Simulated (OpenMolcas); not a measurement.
# Eu³⁺ with 4 ligands (fluoride): CASSCF levels and susceptibility

Aim: the ligand-field states of Eu³⁺ in this surrounding, its lowest levels with spin-orbit coupling and its magnetic susceptibility.

Program: OpenMolcas 26.06. Level of theory: state-averaged CASSCF, spin-orbit coupling by RASSI with atomic mean-field integrals. These are calculated values, not measurements, unless marked.

**1. The atom as given**

```
Species                           : Eu³⁺ (europium, Z = 63, 60 electrons)
Basis                             : ANO-RCC-VDZP [7s6p4d2f1g], 124 functions with the ligands
Scalar Hamiltonian                : DKH2, point nucleus
Inactive shells                   : 1s 2s 2p 3s 3p 3d 4s 4p 4d 5s 5p of the metal, and all ligand shells
Active space                      : 6 electrons in 7 orbitals (4f)
Some configurations of this space : 4f6
Orbitals                          : optimised for the highest spin of each parity, averaged over all roots
```

Outer shells as boxes (Hund's rule):

4f6
```
4f [↑ ][↑ ][↑ ][↑ ][↑ ][↑ ][  ]
```

Eu³⁺ is taken with 4 ligands (fluoride) in tetrahedron coordination (Td) at 2.26 Å. A charge of +0.25 e stands 2.4 Å behind each ligand. Ligand basis ANO-RCC-VDZP. The distances are assumed, not relaxed.

```xyz
5

Eu    0.0000    0.0000    0.0000
F     1.3048    1.3048    1.3048
F     1.3048   -1.3048   -1.3048
F    -1.3048    1.3048   -1.3048
F    -1.3048   -1.3048    1.3048
```

Each step is its own input file, run in one work folder so that later steps find the files of earlier ones. Labels, J, g values, rates, χT and fits are worked out afterwards by a script from the matrices that RASSI stores.

**2. Basis and integrals**

a.inp

```
&GATEWAY
Coord
5

Eu 0.0 0.0 0.0
F 1.304812 1.304812 1.304812
F 1.304812 -1.304812 -1.304812
F -1.304812 1.304812 -1.304812
F -1.304812 -1.304812 1.304812
Basis=Eu.ANO-RCC-VDZP,F.ANO-RCC-VDZP
Group=NoSym
NoMove
AngMom=0.0 0.0 0.0
AMFI
RICD
XField
4 Angstrom 0
2.690453 2.690453 2.690453 0.250000
2.690453 -2.690453 -2.690453 0.250000
-2.690453 2.690453 -2.690453 0.250000
-2.690453 -2.690453 2.690453 0.250000
&SEWARD
```

Launch:

```bash
$ OMP_NUM_THREADS=1 MOLCAS_MEM=2457 MOLCAS_PROJECT=a pymolcas a.inp > a.log
```

Output:

```text
Basis set label: EU.ANO-RCC...7S6P4D2F1G.

      Electronic valence basis set:
      ------------------
      Associated Effective Charge  63.000000 au
      Associated Actual Charge     63.000000 au
      Nuclear Model: Point charge

      Shell  nPrim  nBasis  Cartesian Spherical Contaminant
         s      25       7        X
         p      22       6        X
         d      15       4                 X
         f      11       2                 X
         g       4       1                 X
                  Relativistic Douglas-Kroll-Hess integrals:
                    - DKH order of Hamiltonian: 2
                    - DKH order of Properties : 0
                  Atomic mean-field integrals
```

**3. CASSCF: septets, 7 roots**

a.inp

```
&RASSCF
FileOrb=start.orb
Symmetry=1
Spin=7
nActEl=6 0 0
Inactive=47
Ras2=7
CIRoot=7 7 1
SDav=7
CIMx=300
Iter=150 100
PrWF=0.3
OrbListing=Nothing
MaxOrb=0
LevShft=1.0
>>> COPY $Project.JobIph JOB001
```

Launch:

```bash
$ OMP_NUM_THREADS=1 MOLCAS_MEM=2457 MOLCAS_PROJECT=a pymolcas a.inp > a.log
```

start.orb holds start orbitals that the driver prepared beforehand, or those of the step before.

Output, shortened:

```text
[...]
      Number of active orbitals                  7
[...]
      Spin quantum number                      3.0
[...]
      Active orbitals                            7
[...]
      Number of CSFs                             7
      Number of root(s) required                 7
[...]
      Convergence after 16 iterations
[...]
      Natural orbitals and occupation numbers for root  1
      sym 1:   1.000000  -0.000000   1.000000   1.000000   1.000000   1.000000   1.000000
      Natural orbitals and occupation numbers for root  2
      sym 1:   0.000000   1.000000   1.000000   1.000000   1.000000   1.000000   1.000000
      Natural orbitals and occupation numbers for root  3
      sym 1:   1.000000   1.000000   1.000000   1.000000   1.000000   1.000000   0.000000
::    RASSCF root number  1 Total energy: -11233.68349924
::    RASSCF root number  2 Total energy: -11233.68128994
::    RASSCF root number  3 Total energy: -11233.68128994
::    RASSCF root number  4 Total energy: -11233.68128994
::    RASSCF root number  5 Total energy: -11233.68128571
::    RASSCF root number  6 Total energy: -11233.68128571
::    RASSCF root number  7 Total energy: -11233.68128571
```

**4. CASSCF: quintets, 140 roots**

a.inp

```
&RASSCF
FileOrb=start.orb
Symmetry=1
Spin=5
nActEl=6 0 0
Inactive=47
Ras2=7
CIRoot=140 140 1
SDav=140
CIMx=300
Iter=150 100
PrWF=0.3
OrbListing=Nothing
MaxOrb=0
CIOnly
LevShft=1.0
>>> COPY $Project.JobIph JOB002
```

Output, shortened:

```text
[...]
      Number of active orbitals                  7
[...]
      Spin quantum number                      2.0
[...]
      Active orbitals                            7
[...]
      Number of CSFs                           140
      Number of root(s) required               140
[...]
      Natural orbitals and occupation numbers for root  1
      sym 1:   0.952993   0.789824   0.824342   0.820160   0.824141   0.835549   0.952992
      Natural orbitals and occupation numbers for root  2
      sym 1:   0.784477   0.789824   0.911639   0.924652   0.911846   0.893090   0.784473
      Natural orbitals and occupation numbers for root  3
      sym 1:   0.816941   0.754327   0.799672   0.884315   0.914149   0.896327   0.934269
::    RASSCF root number  1 Total energy: -11233.57166015
::    RASSCF root number  2 Total energy: -11233.57166015
::    RASSCF root number  3 Total energy: -11233.57138901
[...]
::    RASSCF root number 27 Total energy: -11233.54990464
::    RASSCF root number 28 Total energy: -11233.54962263
::    RASSCF root number 29 Total energy: -11233.54962263
::    RASSCF root number 30 Total energy: -11233.54962263
```

CIOnly: the orbitals of an earlier block are kept, and only the CI is solved.

**5. CASSCF: triplets, 162 roots**

a.inp

```
&RASSCF
FileOrb=start.orb
Symmetry=1
Spin=3
nActEl=6 0 0
Inactive=47
Ras2=7
CIRoot=162 162 1
SDav=588
CIMx=300
Iter=150 100
PrWF=0.3
OrbListing=Nothing
MaxOrb=0
CIOnly
LevShft=1.0
>>> COPY $Project.JobIph JOB003
```

Launch:

```bash
$ OMP_NUM_THREADS=1 MOLCAS_MEM=2457 MOLCAS_PROJECT=a pymolcas a.inp > a.log
```

Output, shortened:

```text
[...]
      Number of active orbitals                  7
[...]
      Spin quantum number                      1.0
[...]
      Active orbitals                            7
[...]
      Number of CSFs                           588
      Number of root(s) required               162
[...]
      Natural orbitals and occupation numbers for root  1
      sym 1:   0.899988   0.786653   0.842218   0.828822   0.842268   0.900117   0.899934
      Natural orbitals and occupation numbers for root  2
      sym 1:   0.900731   0.785691   0.831057   0.843537   0.839995   0.899723   0.899267
      Natural orbitals and occupation numbers for root  3
      sym 1:   0.899295   0.785696   0.840043   0.843510   0.831029   0.899694   0.900733
::    RASSCF root number  1 Total energy: -11233.47853573
::    RASSCF root number  2 Total energy: -11233.47853573
::    RASSCF root number  3 Total energy: -11233.47853573
[...]
::    RASSCF root number 27 Total energy: -11233.46918432
::    RASSCF root number 28 Total energy: -11233.46918432
::    RASSCF root number 29 Total energy: -11233.46918432
::    RASSCF root number 30 Total energy: -11233.46903466
```

CIOnly: the orbitals of an earlier block are kept, and only the CI is solved.

**6. RASSI: spin-orbit coupling between the states**

a.inp

```
&RASSI
NrOfJobIphs=3 7 77 3
1 2 3 4 5 6 7
1 2 3 4 5 6 7 8 9 10 11 12 13 14 15 16 17 18 19 20 21 22 23 24 25 26 27
28 29 30 31 32 33 34 35 36 37 38 39 40 41 42 43 44 45 46 47 48 49 50 51
52 53 54 55 56 57 58 59 60 61 62 63 64 65 66 67 68 69 70 71 72 73 74 75
76 77
1 2 3
IphNames
JOB001
JOB002
JOB003
EJob
SpinOrbit
DIPRint=1.0
SOCoupling=1000.0
Subsets=2
Property=9
'ANGMOM' 1 'ANGMOM' 2 'ANGMOM' 3 'MLTPL  1' 1 'MLTPL  1' 2 'MLTPL  1' 3
'AMFI' 1 'AMFI' 2 'AMFI' 3
SOProperty=3
'ANGMOM' 1 'ANGMOM' 2 'ANGMOM' 3
```

Output, shortened:

```text
SPIN-FREE ENERGIES:
  (Shifted by EMIN (a.u.) =     -11233.6834992421)
 SF State       Relative EMIN(au)   Rel lowest level(eV)    D:o, cm**(-1)
     1             0.0000000000        0.0000000000              0.0000
     2             0.0022092984        0.0601180727            484.8850
     3             0.0022092984        0.0601180727            484.8850
     4             0.0022092984        0.0601180727            484.8850
     5             0.0022135274        0.0602331495            485.8131
     6             0.0022135274        0.0602331495            485.8131
     7             0.0022135274        0.0602331495            485.8131
     8             0.1118394293        3.0433059075          24545.9175
     9             0.1118394293        3.0433059075          24545.9175
    10             0.1121105743        3.0506841405          24605.4270
[...]
Eigenvalues of complex Hamiltonian:
   -----------------------------------
  (Shifted by EMIN (a.u.) =     -11233.6834992421)
 SO State       Relative EMIN(au)   Rel lowest level(eV)    D:o, cm**(-1)
     1            -0.0159956159        0.0000000000              0.0000
     2            -0.0143187906        0.0456287400            368.0206
     3            -0.0143187906        0.0456287398            368.0206
     4            -0.0143187906        0.0456287396            368.0206
     5            -0.0115350911        0.1213770612            978.9720
     6            -0.0115350911        0.1213770612            978.9720
     7            -0.0115350911        0.1213770612            978.9720
     8            -0.0108919164        0.1388787364           1120.1326
     9            -0.0108919164        0.1388787365           1120.1326
    10            -0.0073197998        0.2360809810           1904.1215
    11            -0.0073197998        0.2360809809           1904.1215
[...]
```

These steps: 1.8 min of run time, 1 thread of Arm Neoverse V1, shared host.

States without spin-orbit coupling:

```
state  degeneracy  E (cm-1)  free-ion L (%)
  7A2           1         0         F (100)
  7T2           3       485         F (100)
  7T1           3       486         F (100)
   5E           2     24546         D (100)
  5T2           3     24605         D (100)
   5E           2     27849          L (99)
  5T1           3     27856          L (99)
  5A1           1     27873          L (99)
  5T1           3     28125         L (100)
  5T2           3     28143         L (100)
   5E           2     28209         L (100)
  5T2           3     28214         L (100)
  5T2           3     29261         G (100)
   5E           2     29321          G (99)
  5T1           3     29383          G (99)
  5A1           1     29478          G (99)
  5T1           3     33696         H (100)
   5E           2     33714         H (100)
  5T1           3     33935         H (100)
  5T2           3     33949         H (100)
```

With spin-orbit coupling:

```tsv
E (cm-1)	Degeneracy	Label	2S+1	J	abs mJ (%)
0.0	1	A1	7	0.07	0 (100)
368.0	3	T1	7	1.03	1 (66)
979.0	3	T2	7	2.04	1 (66)
1120	2	E	7	2.00	2 (50)
1904	3	T1	7	3.02	3 (41)
1919	3	T2	7	3.00	1 (42)
1996	1	A2	7	3.00	2 (100)
2746	1	A1	7	4.01	0 (58)
2906	3	T1	7	4.00	1 (58)
3007	3	T2	7	4.01	3 (58)
3017	2	E	7	4.00	2 (50)
3983	3	T2	7	5.00	2 (33)
4057	3	T1	7	5.00	0 (33)
4144	5		7	5.01	4 (40)
5243	1	A1	7	5.99	4 (87)
5263	3	T1	7	5.99	4 (33)
5276	3	T2	7	5.99	5 (43)
5372	2	E	7	6.01	0 (44)
5372	3	T2	7	6.01	1 (51)
5373	1	A2	7	6.01	2 (69)
20672	1	A1	5	0.02	0 (100)
22208	3	T1	5	1.01	1 (67)
24820	2	E	5	2.01	2 (50)
24865	3	T2	5	2.01	1 (67)
```

The table of states holds 20 of 36 computed; the rest, higher up, is left out.

Powder χT (cm³ K/mol): 0.01 at 2 K, 0.03 at 5 K, 0.06 at 10 K, 0.11 at 20 K, 0.28 at 50 K, 0.56 at 100 K, 0.82 at 150 K, 1.03 at 200 K, 1.19 at 250 K, 1.32 at 300 K.

The orbitals of the open shell are 99 to 100 % metal; the Mulliken charge of the metal is +2.39 e.

**7. Summary of results**

```
                                            quantity                            value
                                              method                           CASSCF
                              spin-free ground state  7A2, 1-fold in its orbital part
first state of the same spin within the active space                  7T2 at 485 cm⁻¹
                                        lowest level                        1-fold A1
                                          next level                       368.0 cm⁻¹
                                         χT at 300 K                   1.32 cm³ K/mol
                           effective moment at 300 K                          3.25 μB
```

In words: The spin-free ground state (7A2) comes to 100 % from free-ion F terms and keeps the highest spin of the shell. The quintets, triplets rest on orbitals optimised for another spin in at least one step, which raises them against the optimised states. Not all states of the active space went into the spin-orbit step. High states of lower spin are left out of the spin-orbit mixing, and CASSCF puts spin-flip levels too high. Spin-orbit splittings of 6p shells come out too small at this level.
